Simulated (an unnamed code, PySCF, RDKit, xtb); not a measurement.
**BHBr2: which of the isomers drawn lies lowest?**

A sample of isomers of BHBr2 is drawn. Aim: find which of them has the lowest free energy at 298.15 K, then its properties. The sample is small against all isomers, and the most stable one of this formula need not be in it.

Plan: many cheap relaxations first (GFN2-xTB), then density-functional screening, relaxation at PBE0-D4/def2-SVP, vibrations and a final energy. The numbers are computed, not measured.

## Step 1: Possible bonding patterns

Isomers were drawn by moving bonds and hydrogen atoms under normal valences; this is a sample, not all of them. O–O, O–halogen and N–halogen bonds and N–N–N chains are not drawn. That gives 1 candidate.

```tsv
label	SMILES	spin
c421	BrBBr	singlet
```

Candidates are built by distance geometry, with a force field where one applies, in up to four conformers (letters a to d).

## Step 2: First filter: tight binding

All 2 starts are relaxed the same way. One of them, c421b (drawn by moving bonds, embedded by distance geometry and UFF), in full:

start.xyz

```xyz
4
c421b
B     -0.706481    -2.720108     3.123810
Br     0.505734    -1.923821     1.745260
Br    -0.963287    -1.756873     4.863790
H     -1.265986    -3.738234     2.957913
```

On the command line:

```sh
$ xtb start.xyz --gfn 2 --opt
```

The log of the run, cut to the lines that bear on the results:

```text
* xtb version 6.7.1
[...]
          :  # basis functions                  25          :
[...]
          :  # electrons                        18          :
[...]
          :  Hamiltonian                  GFN2-xTB          :
[...]
          :  net charge                          0          :
          :  unpaired electrons                  0          :
[...]
   *** convergence criteria satisfied after 15 iterations ***
[...]
   *** GEOMETRY OPTIMIZATION CONVERGED AFTER 10 ITERATIONS ***
[...]
   *** convergence criteria satisfied after 3 iterations ***
[...]
         ::                     SUMMARY                     ::
         :::::::::::::::::::::::::::::::::::::::::::::::::::::
         :: total energy              -9.974631217705 Eh    ::
         :: gradient norm              0.000124524550 Eh/a0 ::
         :: HOMO-LUMO gap              3.767636334222 eV    ::
         ::.................................................::
         :: SCC energy               -10.006438112112 Eh    ::
         :: -> isotropic ES            0.033842121357 Eh    ::
         :: -> anisotropic ES          0.001127755726 Eh    ::
         :: -> anisotropic XC         -0.017909096637 Eh    ::
         :: -> dispersion             -0.002391581146 Eh    ::
         :: repulsion energy           0.031806894407 Eh    ::
         :: add. restraining           0.000000000000 Eh    ::
         :: total charge               0.000000000000 e     ::
         :::::::::::::::::::::::::::::::::::::::::::::::::::::
[...]
         9        2.0000           -0.4435087             -12.0685 (HOMO)
        10                         -0.3050506              -8.3008 (LUMO)
[...]
     #   Z          covCN         q      C6AA      α(0)
     1   5          2.638     0.381    16.255     6.804
     2  35          1.102    -0.148   189.126    22.174
     3  35          1.102    -0.148   189.126    22.174
     4   1          0.939    -0.085     5.073     3.521
[...]
     #   Z sym  total        # sym  WBO       # sym  WBO       # sym  WBO
 ---------------------------------------------------------------------------
     1   5      3.372 --     2      1.196     3      1.196     4      0.979
     2  35      1.253 --     1      1.196
     3  35      1.253 --     1      1.196
     4   1      0.993 --     1      0.979
 ---------------------------------------------------------------------------
[...]
molecular dipole:
                 x           y           z       tot (Debye)
 q only:       -0.153      -0.284      -0.055
   full:       -0.512      -0.946      -0.183       2.773
molecular quadrupole (traceless):
[...]
          | TOTAL ENERGY               -9.974631217705 Eh   |
          | GRADIENT NORM               0.000124524550 Eh/α |
          | HOMO-LUMO GAP               3.767636334222 eV   |
           -------------------------------------------------
[...]
```

## Step 3: The minima found

2 of the 2 relaxations converged; 1 ended on a minimum already found. 1 distinct structure remains:

```tsv
label	start	SMILES after	spin	energy (kcal/mol)
c421b	drawn	BrBBr	singlet	0.0
```

## Step 4: Single points on the low minima

A choice of the minima (the low ones first, few conformers of a pattern, up to a cap) and the lowest that fell apart get a single point at r2SCAN-D4/def2-SVP on the tight-binding geometry, and one at HF/STO-3G for comparison. The lowest singlets are also tried as triplets at the same geometry (label ending in t). The first, c421b:

input.yaml

```yaml
crystal:
  periodic: [false, false, false]
  atoms:
    - {symbol: B, position_ang: [-0.687230, -2.682416, 3.144265]}
    - {symbol: Br, position_ang: [0.429518, -1.965317, 1.840570]}
    - {symbol: Br, position_ang: [-0.935407, -1.793268, 4.759545]}
    - {symbol: H, position_ang: [-1.236901, -3.698035, 2.946393]}
basis:
  gaussian:
    orbitals: def2-SVP
hamiltonian:
  xc: r2scan
  dispersion: d4
scf:
  lower_state_search: off
output: {orbitals: {seedname: orbitals}}
```

On the command line:

```sh
$ dft run input.yaml --threads 2 --pin off --max-ram 5220MiB --events-out events.jsonl --progress --plain --runs-dir runs
```

The log of the run, cut to the lines that bear on the results:

```text
Warning: RAYON_NUM_THREADS=2 ignored (pool sized by the plan → 2); use --threads N
Functional definition: r2SCAN
  name "r2SCAN"
[...]
902 factors; their error is unknown
[...]
mean field -140768.45355410 eV, -5173.1452518283 hartree, gradient 4.9e-7 eV, S^2 0.000000; 0 other end points of the search recorded, 0 dependent functions left out
reference -140768.45356067 eV, -5173.1452520699 hartree; 38, 38 occupied and 45, 45 virtual orbitals, 902 factors
Total energy: -140768.47307808 eV, -5173.1459693213 hartree
Checks for a lower state left out: stability, starts, cluster_reference, orbital_swaps, neighbouring_geometries, increment
```

Wall time 1.3 s (2 threads of Arm Neoverse V2, shared host).

Relative energies in kcal/mol, each column from its lowest structure that stays in one piece:

```tsv
label	SMILES	spin	GFN2-xTB	HF/STO-3G	r2SCAN-D4/def2-SVP
c421b	BrBBr	singlet	0.0	0.0	0.0
c421bt	BrBBr	triplet	–	–	105.0
```

## Step 5: Refinement at PBE0-D4/def2-SVP

2 candidates are relaxed at PBE0-D4/def2-SVP (chosen among the lowest in one piece, with other spins of them). The first, c421b:

input.yaml

```yaml
crystal:
  periodic: [false, false, false]
  atoms:
    - symbol: B
      position_ang: [-0.687230, -2.682416, 3.144265]
    - symbol: Br
      position_ang: [0.429518, -1.965317, 1.840570]
    - symbol: Br
      position_ang: [-0.935407, -1.793268, 4.759545]
    - symbol: H
      position_ang: [-1.236901, -3.698035, 2.946393]
basis:
  gaussian:
    orbitals: def2-SVP
hamiltonian:
  xc: pbe0
  dispersion: d4
scf:
  lower_state_search: off
relax:
  f_tol: 0.003
```

On the command line:

```sh
$ dft run input.yaml --threads 2 --pin off --max-ram 5220MiB --events-out events.jsonl --progress --plain --runs-dir runs
```

The log of the run, cut to the lines that bear on the results:

```text
Warning: RAYON_NUM_THREADS=2 ignored (pool sized by the plan → 2); use --threads N
[...]
Functional definition: PBE0
  name "PBE0"
[...]
874 factors; integrals over basis functions are off by at most 2.2e-4 eV
[...]
mean field -140752.18432730 eV, -5172.5473687711 hartree, gradient 7.2e-6 eV, S^2 0.000000; 0 other end points of the search recorded, 0 dependent functions left out
[...]
reference -140752.18434762 eV, -5172.5473695178 hartree; 38, 38 occupied and 45, 45 virtual orbitals, 874 factors
relax step   1: F+E_penalty+E_count = -140752.26577947 eV  Δ(F+E_penalty+E_count) = +0.000e0 eV  max|allowed force component| = 7.385e-1 eV/Å  Δτ_max = 0.0000 Å  (13 SCF iters, accepted)
[...]
relax step   4: F+E_penalty+E_count = -140752.30341288 eV  Δ(F+E_penalty+E_count) = -6.967e-6 eV  max|allowed force component| = 9.976e-3 eV/Å  Δτ_max = 0.0027 Å  (13 SCF iters, accepted)
[...]
relax step   5: F+E_penalty+E_count = -140752.30342807 eV  Δ(F+E_penalty+E_count) = -1.519e-5 eV  max|allowed force component| = 1.673e-4 eV/Å  Δτ_max = 0.0015 Å  (12 SCF iters, accepted)
Total energy: -140752.30344859 eV, -5172.5517463977 hartree
Atom 0 at    -0.683760    -2.675653     3.145320 Å, force     0.000061    -0.000167     0.000049 eV/Å
Atom 1 at     0.448520    -1.961706     1.807709 Å, force    -0.000030     0.000026    -0.000016 eV/Å
Atom 2 at    -0.948278    -1.785983     4.794411 Å, force    -0.000029     0.000023    -0.000023 eV/Å
Atom 3 at    -1.246502    -3.715694     2.943332 Å, force    -0.000003     0.000119    -0.000010 eV/Å
Dipole moment:    -0.028059    -0.051848    -0.010073 e Å
Checks for a lower state left out: stability, starts, cluster_reference, orbital_swaps, neighbouring_geometries, increment
```

Wall time 6.3 s (2 threads of Arm Neoverse V2, shared host).

Energy change by step (eV): 0.0000, -0.0349, -0.0376, -0.0376, -0.0376.

After the run. Bond lengths: B1–Br2 1.892 Å, B1–Br3 1.892 Å, B1–H4 1.200 Å. Angles: Br2–B1–Br3 121.5°, Br2–B1–H4 119.3°, Br3–B1–H4 119.3°.

## Step 6: After refinement

```tsv
label	spin	r2SCAN-D4/def2-SVP (kcal/mol)	PBE0-D4/def2-SVP, relaxed (kcal/mol)	time
c421b	singlet	0.0	0.0	6.3 s
c421bt	triplet	105.0	89.6	49 s
```

c421b: Bond lengths: B1–Br2 1.892 Å, B1–Br3 1.892 Å, B1–H4 1.200 Å. Angles: Br2–B1–Br3 121.5°, Br2–B1–H4 119.3°, Br3–B1–H4 119.3°.

c421bt: Bond lengths: B1–Br2 1.948 Å, B1–Br3 1.948 Å, B1–H4 1.286 Å. Angles: Br2–B1–Br3 125.1°, Br2–B1–H4 93.1°, Br3–B1–H4 93.2°.

## Step 7: Are they minima? Harmonic frequencies

The lowest few in one piece go on as finalists. Harmonic vibrations at PBE0-D4/def2-SVP test each finalist and give the zero-point energy and the thermal terms. The first, c421b:

input.yaml

```yaml
crystal:
  periodic: [false, false, false]
  atoms:
    - {symbol: B, position_ang: [-0.683760, -2.675653, 3.145320]}
    - {symbol: Br, position_ang: [0.448520, -1.961706, 1.807709]}
    - {symbol: Br, position_ang: [-0.948278, -1.785983, 4.794411]}
    - {symbol: H, position_ang: [-1.246502, -3.715694, 2.943332]}
basis:
  gaussian: {orbitals: def2-SVP}
hamiltonian: {xc: {name: PBE0}, dispersion: d4}
scf: {lower_state_search: off}
phonons: {}
```

On the command line:

```sh
$ dft run input.yaml --threads 2 --pin off --max-ram 5220MiB --events-out events.jsonl --progress --plain --runs-dir runs
```

The log of the run, cut to the lines that bear on the results:

```text
Warning: RAYON_NUM_THREADS=2 ignored (pool sized by the plan → 2); use --threads N
[... 2 set-up lines as earlier in the session ...]
[...]
872 factors; integrals over basis functions are off by at most 3.0e-4 eV
[...]
mean field -140752.22272299 eV, -5172.5487797867 hartree, gradient 1.2e-6 eV, S^2 0.000000; 0 other end points of the search recorded, 0 dependent functions left out
[...]
reference -140752.22274351 eV, -5172.5487805407 hartree; 38, 38 occupied and 45, 45 virtual orbitals, 872 factors
[...]
872 factors; integrals over basis functions are off by at most 3.0e-4 eV
mean field -140752.22267500 eV, -5172.5487780231 hartree, gradient 1.5e-6 eV, S^2 0.000000; 0 other end points of the search recorded, 0 dependent functions left out
[...]
reference -140752.22269552 eV, -5172.5487787772 hartree; 38, 38 occupied and 45, 45 virtual orbitals, 872 factors
[...]
872 factors; integrals over basis functions are off by at most 3.0e-4 eV
mean field -140752.22268649 eV, -5172.5487784454 hartree, gradient 2.9e-6 eV, S^2 0.000000; 0 other end points of the search recorded, 0 dependent functions left out
[...]
reference -140752.22270701 eV, -5172.5487791994 hartree; 38, 38 occupied and 45, 45 virtual orbitals, 872 factors
Total energy: -140752.30344848 eV, -5172.5517463937 hartree
Atom 0 at    -0.683760    -2.675653     3.145320 Å, force     0.000065    -0.000177     0.000041 eV/Å
Atom 1 at     0.448520    -1.961706     1.807709 Å, force    -0.000034     0.000025    -0.000012 eV/Å
Atom 2 at    -0.948278    -1.785983     4.794411 Å, force    -0.000030     0.000025    -0.000020 eV/Å
Atom 3 at    -1.246502    -3.715694     2.943332 Å, force    -0.000001     0.000127    -0.000008 eV/Å
Dipole moment:    -0.028059    -0.051848    -0.010072 e Å
Vibrations: 180.27 614.72 727.24 808.40 1043.20 2702.83 cm⁻¹, zero-point energy 0.376705 eV
Checks for a lower state left out: stability, starts, cluster_reference, orbital_swaps, neighbouring_geometries, increment
```

Run time: 16 s. Hardware: 2 threads of Arm Neoverse V2, shared host.

## Step 8: Thermal terms of the finalists

At 298.15 K and 1 atm, ideal gas, rigid rotor and harmonic oscillator:

```tsv
label	SMILES	spin	point group	lowest mode (cm⁻¹)	zero-point (kcal/mol)	G − E (kcal/mol)
c421b	BrBBr	singlet	C2v	180	8.7	-9.1
c421bt	BrBBr	triplet	Cs	155	6.2	-12.9
```

## Step 9: Last filter: a higher level

Each finalist gets a single point at CCSD(T)/def2-TZVP.

c421b, CCSD(T)/def2-TZVP:

input.yaml

```yaml
crystal:
  periodic: [false, false, false]
  atoms:
    - symbol: B
      position_ang: [-0.683760, -2.675653, 3.145320]
    - symbol: Br
      position_ang: [0.448520, -1.961706, 1.807709]
    - symbol: Br
      position_ang: [-0.948278, -1.785983, 4.794411]
    - symbol: H
      position_ang: [-1.246502, -3.715694, 2.943332]
basis:
  gaussian:
    orbitals: def2-TZVP
correlation:
  method: ccsd_t
  frozen_orbitals: {H: 0, B: 1, Br: 9}
```

On the command line:

```sh
$ dft run input.yaml --threads 2 --pin off --max-ram 5220MiB --events-out events.jsonl --progress --plain --runs-dir runs
```

The log of the run, cut to the lines that bear on the results:

```text
Warning: RAYON_NUM_THREADS=2 ignored (pool sized by the plan → 2); use --threads N
Functional definition: HF
  name "HF"
[...]
906 factors; integrals over basis functions are off by at most 1.1e-3 eV
[...]
mean field -140687.48135818 eV, -5170.1695785134 hartree, gradient 1.7e-6 eV, S^2 0.000000; 0 other end points of the search recorded, 0 dependent functions left out
19 core orbitals not correlated: weight in the atoms' cores, before any rotation towards them, 1.000 or more for the frozen orbitals, at most 0.000 for the correlated occupied ones
reference -140687.48135818 eV, -5170.1695785134 hartree; 19, 19 occupied and 95, 95 virtual orbitals, 906 factors
second order -17.63609828 eV of doubles, -0.00000000 eV of singles
cycle   1  -17.61016916 eV  change    2.6e-2 eV  update   8.6e-2
[...]
cycle   9  -18.06786586 eV  change   -3.5e-6 eV  update   8.1e-6
perturbative correction -0.66742148 eV, -0.0245272869 hartree
Total energy: -140706.21664552 eV, -5170.8580876237 hartree
```

Run time: 11 s. Hardware: 2 threads of Arm Neoverse V2, shared host; peak memory 0.55 GiB.

## Step 10: c421bt at CCSD(T)/def2-TZVP

input.yaml

```yaml
basis:
  gaussian:
    orbitals: def2-TZVP
crystal:
  periodic: [false, false, false]
  atoms:
    - {symbol: B, position_ang: [-0.205169, -2.794139, 3.376429]}
    - {symbol: Br, position_ang: [0.237307, -2.055552, 1.628713]}
    - {symbol: Br, position_ang: [-1.224939, -1.871219, 4.755993]}
    - {symbol: H, position_ang: [-1.237219, -3.418126, 2.929639]}
magnetization:
  spin_polarized: true
  initial_magnetization: 2
correlation:
  method: ccsd_t
  frozen_orbitals: {H: 0, B: 1, Br: 9}
scf:
  omitted_lower_state_checks: [cluster_reference]
```

On the command line:

```sh
$ dft run input.yaml --threads 2 --pin off --max-ram 5220MiB --events-out events.jsonl --progress --plain --runs-dir runs
```

The log of the run, cut to the lines that bear on the results:

```text
Warning: RAYON_NUM_THREADS=2 ignored (pool sized by the plan → 2); use --threads N
[... 2 set-up lines as earlier in the session ...]
[...]
906 factors; integrals over basis functions are off by at most 8.9e-4 eV
[...]
mean field -140683.30521802 eV, -5170.0161081931 hartree, gradient 1.6e-6 eV, S^2 2.025735; 2 other end points of the search recorded, 0 dependent functions left out
19 core orbitals not correlated: weight in the atoms' cores, before any rotation towards them, 1.000 or more for the frozen orbitals, at most 0.000 for the correlated occupied ones
reference -140683.30521802 eV, -5170.0161081931 hartree; 20, 18 occupied and 94, 96 virtual orbitals, 906 factors
second order -17.44497647 eV of doubles, -0.00000000 eV of singles
cycle   1  -17.39309650 eV  change    5.2e-2 eV  update   9.3e-2
[...]
cycle  12  -17.91582479 eV  change    1.7e-5 eV  update   1.7e-5
perturbative correction -0.72696067 eV, -0.0267153118 hartree
Total energy: -140701.94800348 eV, -5170.7012179221 hartree
Checks for a lower state left out: cluster_reference
```

Wall time 2.1 min (2 threads of Arm Neoverse V2, shared host); peak memory 1.8 GiB.

## Step 11: Putting it together

Energies in kcal/mol from c421b; G adds the thermal terms to the CCSD(T)/def2-TZVP energy. The columns left of the relaxed level are at the tight-binding geometries.

```tsv
label	SMILES	spin	r2SCAN-D4/def2-SVP	PBE0-D4/def2-SVP	HF/def2-TZVP	MP2/def2-TZVP	CCSD(T)/def2-TZVP	G	share at equilibrium	T1
c421b	BrBBr	singlet	0.0	0.0	0.0	0.0	0.0	0.0	100.0 %	0.010
c421bt	BrBBr	triplet	105.0	89.6	96.3	100.7	98.4	94.6	< 0.1 %	0.016
```

Lowest found: c421b, `BrBBr`, a singlet of point group C2v. Bond lengths: B1–Br2 1.892 Å, B1–Br3 1.892 Å, B1–H4 1.200 Å. Angles: Br2–B1–Br3 121.5°, Br2–B1–H4 119.3°, Br3–B1–H4 119.3°.

```xyz
4

B    -0.6838   -2.6757    3.1453
Br    0.4485   -1.9617    1.8077
Br   -0.9483   -1.7860    4.7944
H    -1.2465   -3.7157    2.9433
```

## Step 12: Density, orbitals and dipole (PBE0/def2-TZVPD)

input.yaml

```yaml
crystal:
  periodic: [false, false, false]
  atoms:
    - {symbol: B, position_ang: [-0.683760, -2.675653, 3.145320]}
    - {symbol: Br, position_ang: [0.448520, -1.961706, 1.807709]}
    - {symbol: Br, position_ang: [-0.948278, -1.785983, 4.794411]}
    - {symbol: H, position_ang: [-1.246502, -3.715694, 2.943332]}
basis:
  gaussian: {orbitals: def2-TZVPD}
hamiltonian: {xc: pbe0}
output: {forces: true, orbitals: {seedname: orbitals}}
```

On the command line:

```sh
$ dft run input.yaml --threads 2 --pin off --max-ram 5220MiB --events-out events.jsonl --progress --plain --runs-dir runs
```

The log of the run, cut to the lines that bear on the results:

```text
Warning: RAYON_NUM_THREADS=2 ignored (pool sized by the plan → 2); use --threads N
[... 2 set-up lines as earlier in the session ...]
[...]
1160 factors; their error is unknown
[...]
mean field -140769.89859202 eV, -5173.1983559925 hartree, gradient 4.1e-5 eV, S^2 0.000000; 0 other end points of the search recorded, 0 dependent functions left out
[...]
reference -140769.89863207 eV, -5173.1983574642 hartree; 38, 38 occupied and 122, 122 virtual orbitals, 1160 factors
Total energy: -140769.89863207 eV, -5173.1983574642 hartree
Atom 0 at    -0.683760    -2.675653     3.145320 Å, force    -0.147865    -0.273573    -0.053057 eV/Å
Atom 1 at     0.448520    -1.961706     1.807709 Å, force    -0.015235    -0.009760     0.017695 eV/Å
Atom 2 at    -0.948278    -1.785983     4.794411 Å, force     0.003321    -0.012094    -0.021982 eV/Å
Atom 3 at    -1.246502    -3.715694     2.943332 Å, force     0.159780     0.295427     0.057343 eV/Å
Dipole moment:    -0.034798    -0.064304    -0.012491 e Å
```

Wall time 4.5 s (2 threads of Arm Neoverse V2, shared host).

## Step 13: Frequencies after a tight-binding relaxation (GFN2-xTB)

start.xyz

```xyz
4
c421b
B     -0.683760    -2.675653     3.145320
Br     0.448520    -1.961706     1.807709
Br    -0.948278    -1.785983     4.794411
H     -1.246502    -3.715694     2.943332
```

On the command line:

```sh
$ xtb start.xyz --gfn 2 --ohess tight
```

The log of the run, cut to the lines that bear on the results:

```text
* xtb version 6.7.1
[...]
          :  # basis functions                  25          :
[...]
          :  # electrons                        18          :
[...]
          :  Hamiltonian                  GFN2-xTB          :
[...]
          :  net charge                          0          :
          :  unpaired electrons                  0          :
[...]
   *** convergence criteria satisfied after 14 iterations ***
[...]
   *** GEOMETRY OPTIMIZATION CONVERGED AFTER 9 ITERATIONS ***
[...]
   *** convergence criteria satisfied after 3 iterations ***
[...]
         ::                     SUMMARY                     ::
         :::::::::::::::::::::::::::::::::::::::::::::::::::::
         :: total energy              -9.974631293701 Eh    ::
         :: gradient norm              0.000014818878 Eh/a0 ::
         :: HOMO-LUMO gap              3.766743750051 eV    ::
         ::.................................................::
         :: SCC energy               -10.006418617001 Eh    ::
         :: -> isotropic ES            0.033841752423 Eh    ::
         :: -> anisotropic ES          0.001126412758 Eh    ::
         :: -> anisotropic XC         -0.017893492464 Eh    ::
         :: -> dispersion             -0.002391467662 Eh    ::
         :: repulsion energy           0.031787323300 Eh    ::
         :: add. restraining           0.000000000000 Eh    ::
         :: total charge               0.000000000000 e     ::
         :::::::::::::::::::::::::::::::::::::::::::::::::::::
[...]
         9        2.0000           -0.4434991             -12.0682 (HOMO)
        10                         -0.3050735              -8.3015 (LUMO)
[...]
     #   Z          covCN         q      C6AA      α(0)
Molecule has the following symmetry elements: (C2) 2*(sigma)
It seems to be the C2v point group
     1   5          2.638     0.381    16.255     6.804
     2  35          1.101    -0.148   189.126    22.174
     3  35          1.101    -0.148   189.126    22.174
     4   1          0.939    -0.085     5.072     3.521
[...]
          | TOTAL ENERGY               -9.974631293701 Eh   |
          | TOTAL ENTHALPY             -9.956392395928 Eh   |
          | TOTAL FREE ENERGY          -9.989467649521 Eh   |
          | GRADIENT NORM               0.000014613955 Eh/α |
[...]
```

[end of part 1 of 2]
